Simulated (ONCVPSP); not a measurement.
# An ONCV potential for germanium, from input to tests

Aim: build the potential from the settings below, then test how well it stands in for the atom: other configurations, scattering, ghost states and the plane-wave cutoff that it needs.

Method: ONCVPSP 4.0.1.1 (patched build), PBEsol, scalar-relativistic.

### Step 1. The atom and the settings

Typed settings, in words:

* element: germanium (Ge, Z = 32)
* type: optimised norm-conserving Vanderbilt (ONCV)
* frozen core: [Ar] 3d10
* valence charge: 4
* reference configuration: 4s2 4p2
* partial waves: 4s: rc 1.45 bohr, ncon 4, nbas 8, qcut 4.2 1/bohr, 1 projector; 4p: rc 2.20 bohr, ncon 4, nbas 7, qcut 3 1/bohr, 3 projectors, debl 2.2 Ha; d scattering state at 0.46 Ha: rc 1.65 bohr, ncon 4, nbas 8, qcut 6.6 1/bohr, 2 projectors, debl 1.6 Ha
* local potential: polynomial inside 1.25 bohr (lpopt 5, dvloc0 4 Ha)
* core correction: Teter function, fcfact 3.5, rcfact 1.5

The outer shells as boxes (Hund's rule for the drawing; the calculation is spin-unpolarised):

```
[Ar] core
3d [↑↓][↑↓][↑↓][↑↓][↑↓]
4s [↑↓]
4p [↑ ][↑ ][  ]
```

An earlier all-electron run gives the scale for the radii.

All-electron outer shells of the reference configuration (PBEsol, scalar-relativistic, ld1.x):

| shell | level (eV) | outermost node (bohr) | outermost maximum (bohr) |
| --- | --- | --- | --- |
| 3p | -115.43 | 0.23 | 0.54 |
| 3d | -29.31 | – | 0.50 |
| 4s | -11.74 | 0.77 | 1.75 |
| 4p | -3.90 | 0.82 | 2.22 |

### Step 2. The generation run

File Ge.dat:

```
# ATOM AND REFERENCE CONFIGURATION
# atsym  z   nc   nv     iexc    psfile
  Ge 32.00    6    2  -116133      upf
#
#   n    l    f
    1    0    2.00
    2    0    2.00
    2    1    6.00
    3    0    2.00
    3    1    6.00
    3    2   10.00
    4    0    2.00
    4    1    2.00
#
# PSEUDOPOTENTIAL AND OPTIMIZATION
# lmax
    2
#
#   l,   rc,      ep,       ncon, nbas, qcut
    0    1.45    0.00    4    8    4.20
    1    2.20    0.00    4    7    3.00
    2    1.65    0.46    4    8    6.60
#
# LOCAL POTENTIAL
# lloc, lpopt,  rc(5),   dvloc0
    4    5    1.25    4.00
#
# VANDERBILT-KLEINMAN-BYLANDER PROJECTORs
# l, nproj, debl
    0    1    3.80
    1    3    2.20
    2    2    1.60
#
# MODEL CORE CHARGE
# icmod, fcfact, rcfact
    3    3.50    1.50
#
# LOG DERIVATIVE ANALYSIS
# epsh1, epsh2, depsh
   -2.00    5.00    0.02
#
# OUTPUT GRID
# rlmax, drl
    6.00    0.01
#
# TEST CONFIGURATIONS
# ncnf
    4
# nvcnf
#   n    l    f
    2
    4    0    2.00
    4    1    1.00
#
    2
    4    0    2.00
    4    1    0.00
#
    2
    4    0    1.00
    4    1    0.00
#
    2
    4    0    1.00
    4    1    3.00
#
```

Command:

```sh
oncvpsp.x < Ge.dat > Ge.out
```

Output in Ge.out (without the consistency checks and plot data):

```text
ONCVPSP  (Optimized Norm-Conservinng Vanderbilt PSeudopotential)
scalar-relativistic version 4.0.1.1, modified

#   n    l    f        energy (Ha)
    1    0    2.00    -4.0247926E+02
    2    0    2.00    -5.0369946E+01
    2    1    6.00    -4.4028549E+01
    3    0    2.00    -6.1781554E+00
    3    1    6.00    -4.2418163E+00
    3    2   10.00    -1.0772108E+00
    4    0    2.00    -4.3157489E-01
    4    1    2.00    -1.4321623E-01

Reference configufation results
  iterations    26
  all-electron total energy (Ha)   -2.09729404D+03

Begin loop to  construct optimized pseudo wave functions
and semi-local pseudopoentials for all angular momenta

Calculating optimized projector #   1

 for l=   0

    Fraction of norm inside rc  0.198804
    Optimizing pswf for qcut=   4.19 a_B^-1,  ecut=   8.80 Ha
    Residual kinetic energy error=  7.42D-04 Ha

    Energy error per electron        Cutoff
         Ha          eV             Ha
         0.01000     0.27211        5.76
         0.00100     0.02721        8.66
         0.00010     0.00272       36.98
         0.00001     0.00027       82.69

   Wellstate for l =  1  n =  6
     eigenvalue =   2.0568
     asymptotic potential =   2.5568
     half-point radius =  4.1509

   Wellstate for l =  1  n =  7
     eigenvalue =   4.2568
     asymptotic potential =   4.7568
     half-point radius =  3.8711

Calculating optimized projector #   1

 for l=   1

    Fraction of norm inside rc  0.328755
    Optimizing pswf for qcut=   3.00 a_B^-1,  ecut=   4.51 Ha
    Residual kinetic energy error=  7.60D-04 Ha

    Energy error per electron        Cutoff
         Ha          eV             Ha
         0.01000     0.27211        1.80
         0.00100     0.02721        3.05
         0.00010     0.00272       23.34
         0.00001     0.00027       29.94

Calculating optimized projector #   2

 for l=   1

    Fraction of norm inside rc  0.142123
    Optimizing pswf for qcut=   3.00 a_B^-1,  ecut=   4.51 Ha
    Residual kinetic energy error=  1.28D-02 Ha

    Energy error per electron        Cutoff
         Ha          eV             Ha
         0.01000     0.27211        5.23
         0.00100     0.02721       10.12
         0.00010     0.00272       31.20
         0.00001     0.00027       37.95

Calculating optimized projector #   3

 for l=   1

    Fraction of norm inside rc  0.151331
    Optimizing pswf for qcut=   3.00 a_B^-1,  ecut=   4.51 Ha
    Residual kinetic energy error=  3.66D-01 Ha

    Energy error per electron        Cutoff
         Ha          eV             Ha
         0.01000     0.27211        9.45
         0.00100     0.02721       17.67
         0.00010     0.00272       48.42
         0.00001     0.00027       57.23

   Wellstate for l =  2  n =  4
     eigenvalue =   0.4600
     asymptotic potential =   0.9600
     half-point radius =  3.7813

   Wellstate for l =  2  n =  5
     eigenvalue =   2.0600
     asymptotic potential =   2.5600
     half-point radius =  3.2754

Calculating optimized projector #   1

 for l=   2

    Fraction of norm inside rc  0.082020
    Optimizing pswf for qcut=   6.59 a_B^-1,  ecut=  21.70 Ha
    Residual kinetic energy error=  2.50D-03 Ha

    Energy error per electron        Cutoff
         Ha          eV             Ha
         0.01000     0.27211       17.74
         0.00100     0.02721       39.85
         0.00010     0.00272       85.35
         0.00001     0.00027      115.68

Calculating optimized projector #   2

 for l=   2

    Fraction of norm inside rc  0.187494
    Optimizing pswf for qcut=   6.59 a_B^-1,  ecut=  21.70 Ha
    Residual kinetic energy error=  3.24D-02 Ha

    Energy error per electron        Cutoff
         Ha          eV             Ha
         0.01000     0.27211       43.53
         0.00100     0.02721      107.85
         0.00010     0.00272      128.25
         0.00001     0.00027      186.26

Construct Vanderbilt / Kleinmman-Bylander projectors

B matrix Hermiticity error, ll=   1
   1   2   -9.2475E-05
   1   3    1.1937E-04
   2   3    1.2254E-04

  Orthonormal projector coefficients  4.6390E+00  2.3004E+00  6.1441E-01

B matrix Hermiticity error, ll=   2
   1   2    7.6695E-05

  Orthonormal projector coefficients -1.3165E+01  3.1401E+00

Model core correction analysis
  based on d2Exc/dn_idn_j

d2excae - all-electron derivatives

   -3.190151D-02   -2.442853D-02
   -2.442777D-02   -2.641471D-02

d2excps - pseudofunction derivatives with no core correction

   -4.179644D-02   -2.844827D-02
   -2.845155D-02   -2.787373D-02

rms 2nd derivative error    5.752993E-03

rmatch, rhocmatch    1.5203    0.6875

Teter function model core charge with specified parameters

d2excps - pseudofunction derivatives with core correction

   -3.043834D-02   -2.308135D-02
   -2.307995D-02   -2.538350D-02

rms 2nd derivative error    1.307263E-03

Pseudoatom total energy   -3.864485

Diagnostic tests using Vanderbilt-Kleinman-Bylander pseudopotentials
  1 or more projectors used as specified by nproj input data

   l    rcore       rmatch      e in        delta e   norm test  slope test

   0   1.4579987   1.5022667  -0.4315749  -0.0000002   1.0000033   0.9999921

   1   2.2030168   2.2699052  -0.1432162  -0.0000001   1.0000231   1.0000716
   1   2.2030168   2.2699052   2.0567838   0.0000142   1.0001752   1.0001752
   1   2.2030168   2.2699052   4.2567838   0.0000722   1.0002505   1.0002505

   2   1.6531594   1.7033529   0.4600000   0.0000146   1.0003612   1.0003612
run_diag: lschvkbbe ERROR   2   3   2  60  2.06000000E+00  1.80400000E+00
   2   1.6531594   1.7033529   2.0600000  -0.2560000   0.5059133   1.3114956

 Testing for bound ghosts
   n   l    E NL Schr. Eq   E Basis Diag.   E Cutoff

   1   0       -0.431575       -0.409121     87.36

   2   1       -0.143216       -0.135977     62.02

       2                       -0.640939    124.61  WARNING - GHOST(-)

 Testing for highly-localized positive-energy ghosts
       l    <radius>/rc     E Basis Diag.   E Cutoff

       0        0.870374        1.734253     87.36  WARNING - GHOST(+)

Test configuration 0

   n   l     f        eae           eps        diff
   1   0  2.0000 -402.47925915
   2   0  2.0000  -50.36994596
   2   1  6.0000  -44.02854919
   3   0  2.0000   -6.17815540
   3   1  6.0000   -4.24181632
   3   2 10.0000   -1.07721084
   4   0  2.0000   -0.43157489   -0.43157513   -2.42D-07
   4   1  2.0000   -0.14321623   -0.14321632   -9.08D-08

    Total energies and differences
      AE_ref= -2.09729404D+03  AE_tst= -2.09729404D+03  dif=  0.00D+00
      PS_ref= -3.86448489D+00  PS_tst= -3.86448489D+00  dif= -1.78D-15
      PSP excitation error=  1.78D-15

Test configuration 1

   n   l     f        eae           eps        diff
   1   0  2.0000 -402.81481964
   2   0  2.0000  -50.70273372
   2   1  6.0000  -44.36169648
   3   0  2.0000   -6.51055147
   3   1  6.0000   -4.57423367
   3   2 10.0000   -1.40889149
   4   0  2.0000   -0.73106627   -0.73267324   -1.61D-03
   4   1  1.0000   -0.41368296   -0.41477048   -1.09D-03

    Total energies and differences
      AE_ref= -2.09729404D+03  AE_tst= -2.09702014D+03  dif=  2.74D-01
      PS_ref= -3.86448489D+00  PS_tst= -3.59020891D+00  dif=  2.74D-01
      PSP excitation error= -3.75D-04

Test configuration 2

   n   l     f        eae           eps        diff
   1   0  2.0000 -403.22436181
   2   0  2.0000  -51.10592045
   2   1  6.0000  -44.76566347
   3   0  2.0000   -6.91266269
   3   1  6.0000   -4.97630339
   3   2 10.0000   -1.80910453
   4   0  2.0000   -1.07613442   -1.08386352   -7.73D-03

    Total energies and differences
      AE_ref= -2.09729404D+03  AE_tst= -2.09645239D+03  dif=  8.42D-01
      PS_ref= -3.86448489D+00  PS_tst= -3.01905065D+00  dif=  8.45D-01
      PSP excitation error= -3.79D-03

Test configuration 3

   n   l     f        eae           eps        diff
   1   0  2.0000 -403.75293915
   2   0  2.0000  -51.62171909
   2   1  6.0000  -45.28256486
   3   0  2.0000   -7.42891696
   3   1  6.0000   -5.49206982
   3   2 10.0000   -2.31953567
   4   0  1.0000   -1.48424128   -1.50614044   -2.19D-02

    Total energies and differences
      AE_ref= -2.09729404D+03  AE_tst= -2.09517392D+03  dif=  2.12D+00
      PS_ref= -3.86448489D+00  PS_tst= -1.72624474D+00  dif=  2.14D+00
      PSP excitation error= -1.81D-02

Test configuration 4

   n   l     f        eae           eps        diff
   1   0  2.0000 -402.54582572
   2   0  2.0000  -50.43387774
   2   1  6.0000  -44.09247736
   3   0  2.0000   -6.24414314
   3   1  6.0000   -4.30760385
   3   2 10.0000   -1.14115870
   4   0  1.0000   -0.46671607   -0.46745134   -7.35D-04
   4   1  3.0000   -0.16862105   -0.16894959   -3.29D-04

    Total energies and differences
      AE_ref= -2.09729404D+03  AE_tst= -2.09700073D+03  dif=  2.93D-01
      PS_ref= -3.86448489D+00  PS_tst= -3.57094755D+00  dif=  2.94D-01
      PSP excitation error= -2.34D-04
```

Wall time 2.9 s (1 thread of Intel Xeon 6975P-C, shared host).

All-electron and pseudo partial waves u(r) = r·R(r), from the program's wave files:

| r (bohr) | 4p AE | 4p PS | 4s AE | 4s PS |
| --- | --- | --- | --- | --- |
| 0.110 | 0.1486 | 0.0037 | 0.1805 | 0.0092 |
| 0.220 | 0.0089 | 0.0150 | 0.0832 | 0.0239 |
| 0.330 | -0.1689 | 0.0341 | -0.2083 | 0.0475 |
| 0.440 | -0.2454 | 0.0610 | -0.3436 | 0.0819 |
| 0.550 | -0.2270 | 0.0951 | -0.3078 | 0.1288 |
| 0.660 | -0.1515 | 0.1349 | -0.1720 | 0.1891 |
| 0.770 | -0.0502 | 0.1784 | 0.0026 | 0.2614 |
| 0.880 | 0.0576 | 0.2240 | 0.1783 | 0.3408 |
| 0.990 | 0.1611 | 0.2705 | 0.3359 | 0.4225 |
| 1.100 | 0.2549 | 0.3174 | 0.4674 | 0.5034 |
| 1.210 | 0.3369 | 0.3647 | 0.5711 | 0.5809 |
| 1.320 | 0.4066 | 0.4122 | 0.6486 | 0.6496 |
| 1.430 | 0.4645 | 0.4587 | 0.7027 | 0.7027 |
| 1.540 | 0.5115 | 0.5024 | 0.7368 | 0.7368 |
| 1.650 | 0.5486 | 0.5410 | 0.7544 | 0.7544 |
| 1.760 | 0.5770 | 0.5724 | 0.7583 | 0.7583 |
| 1.870 | 0.5974 | 0.5956 | 0.7514 | 0.7514 |
| 1.980 | 0.6111 | 0.6107 | 0.7358 | 0.7358 |
| 2.090 | 0.6189 | 0.6189 | 0.7138 | 0.7138 |
| 2.200 | 0.6217 | 0.6217 | 0.6870 | 0.6870 |
| 2.310 | 0.6202 | 0.6201 | 0.6567 | 0.6567 |
| 2.420 | 0.6150 | 0.6150 | 0.6243 | 0.6243 |
| 2.530 | 0.6068 | 0.6068 | 0.5905 | 0.5905 |
| 2.640 | 0.5962 | 0.5962 | 0.5562 | 0.5562 |
| 2.750 | 0.5835 | 0.5835 | 0.5220 | 0.5220 |
| 2.860 | 0.5692 | 0.5692 | 0.4883 | 0.4883 |

Densities times 4π (e/bohr³); a dash where the program caps the true core:

```csv
r (bohr),pseudo valence,true core,model core
0.110,0.01634,–,2.389
0.330,0.0628,–,2.252
0.550,0.1694,–,2
0.770,0.3378,–,1.671
0.990,0.5136,–,1.311
1.210,0.6426,3.078,0.9625
1.430,0.6887,1.048,0.6582
1.650,0.6331,0.3843,0.4168
1.870,0.5258,0.1497,0.2423
2.090,0.4087,0.06108,0.1277
2.310,0.3058,0.02575,0.05994
2.530,0.224,0.01112,0.02433
2.750,0.1621,0.004891,0.008107
```

### Step 3. Transferability, from the output's test configurations

The tests as a table, with energies relative to 4s2 4p2.

```csv
valence configuration,charge,ΔE all-electron (eV),error AE − PS (meV)
4s2 4p1,+1,7.453,-10
4s2 4p0,+2,22.902,-103
4s1 4p0,+3,57.692,-493
4s1 4p3,0,7.981,-6.4
```

### Step 4. Logarithmic derivatives

Taken from the files of the generation run. The phase is arctan(r·R′/R) of the radial function R, unwrapped, with energies in Ha. A pole is an energy at which the radial function vanishes at the test radius. The pseudo phase is shifted by a multiple of π to meet the all-electron one at the reference energy. Levels narrower than the energy grid can be missing from the poles. The last column is the largest difference on the grid between −0.5 and +0.5 Ha.

```tsv
channel	radius (bohr)	reference (Ha)	poles AE	poles PS	window around the reference with phases within 0.05 rad (Ha)	largest difference near zero (rad)
s	1.48	-0.43	4.38	1.64	below 0.7	0.028
p	2.23	-0.14	1.15	1.15	the whole range	0.000
d	1.67	0.46	-0.93, 4.85	-0.56	above -0.3	0.072
```

Phases (rad) along the scan:

```
E (Ha)    d AE    d PS    p AE    p PS
 -1.98   1.084   1.204   1.231   1.231
 -1.62   0.892   1.152   1.166   1.166
 -1.26  -0.272   1.060   1.055   1.055
 -0.90  -1.608   0.738   0.829   0.828
 -0.54  -1.849  -1.620   0.245   0.245
 -0.18  -1.996  -1.969  -0.722  -0.722
  0.18  -2.157  -2.154  -1.204  -1.204
  0.54  -2.392  -2.391  -1.405  -1.405
  0.90  -2.777  -2.774  -1.515  -1.515
  1.26  -3.331  -3.326  -1.594  -1.594
  1.62  -3.829  -3.827  -1.664  -1.664
  1.98  -4.136  -4.136  -1.742  -1.742
  2.34  -4.316  -4.316  -1.854  -1.854
  2.70  -4.430  -4.428  -2.072  -2.072
  3.06  -4.509  -4.504  -2.701  -2.701
  3.42  -4.567  -4.559  -3.832  -3.832
  3.78  -4.612  -4.601  -4.284  -4.284
  4.14  -4.650  -4.634  -4.451  -4.451
  4.50  -4.683  -4.662  -4.537  -4.537
  4.86  -4.713  -4.685  -4.590  -4.590
```

### Step 5. Plane-wave cutoff and ghosts

Read off the output, the cutoffs (Ha) at which the residual kinetic energy of the hardest occupied pseudo-wave falls to 1 and 0.1 mHa per electron: 8.7 Ha and 37 Ha.

The program's own ghost test: GHOST(-) flagged for d at -17.4 eV; GHOST(+) flagged for s at 47.2 eV.

Cutoff (Ha) at which the first wave of each channel reaches a given error (Ha per electron):

| error | s | p | d |
| --- | --- | --- | --- |
| 1.0e-02 | 5.8 | 1.8 | 17.7 |
| 3.2e-03 | 7.1 | 2.4 | 21.0 |
| 1.0e-03 | 8.7 | 3.0 | 39.9 |
| 3.2e-04 | 14.1 | 10.9 | 76.7 |
| 1.0e-04 | 37.0 | 23.3 | 85.4 |
| 3.2e-05 | 73.3 | 27.4 | 93.0 |
| 1.0e-05 | 82.7 | 29.9 | 115.7 |

### Step 6. Results

```
                                                quantity                  value
  cutoffs for 1 and 0.1 mHa per electron, occupied waves       8.7 Ha and 37 Ha
                                            bound ghosts         d at -17.44 eV
                                          GHOST(+) flags             s at 47 eV
                            largest test error (AE − PS)  -493 meV, for 4s1 4p0
largest phase difference near zero energy, channels read              0.072 rad
 rms error of d²Exc/dn², without and with the model core      5.75 and 1.31 mHa
```

**Reading.** A bound ghost (d) makes it unfit for use: electrons can fall into a state that the atom doesn't have. By total energies transferability is poor: the largest error is 493 meV on 57.7 eV, for 4s1 4p0. That test lies far up in energy; among those under 40 eV, nearer to bonding, the largest error is 103 meV. The potential is soft on the atom: the looser tolerance needs 8.7 Ha. The tighter tolerance needs 37 Ha, and converged work needs a cutoff nearer that. At the looser tolerance the 4s wave is the slowest; 4p needs 3 Ha. That counts occupied waves only; other projectors can need more. Of the channels read, d scatters worst near zero energy, by up to 0.07 rad (at the energies tabulated). The pseudo curves have a pole with no partner nearby in the atom's: s at 1.64 Ha. At positive energy that is a spurious or a displaced resonance. The program also flags highly localised states, GHOST(+) (s). These are tests on the free atom; a crystal test is still owed.
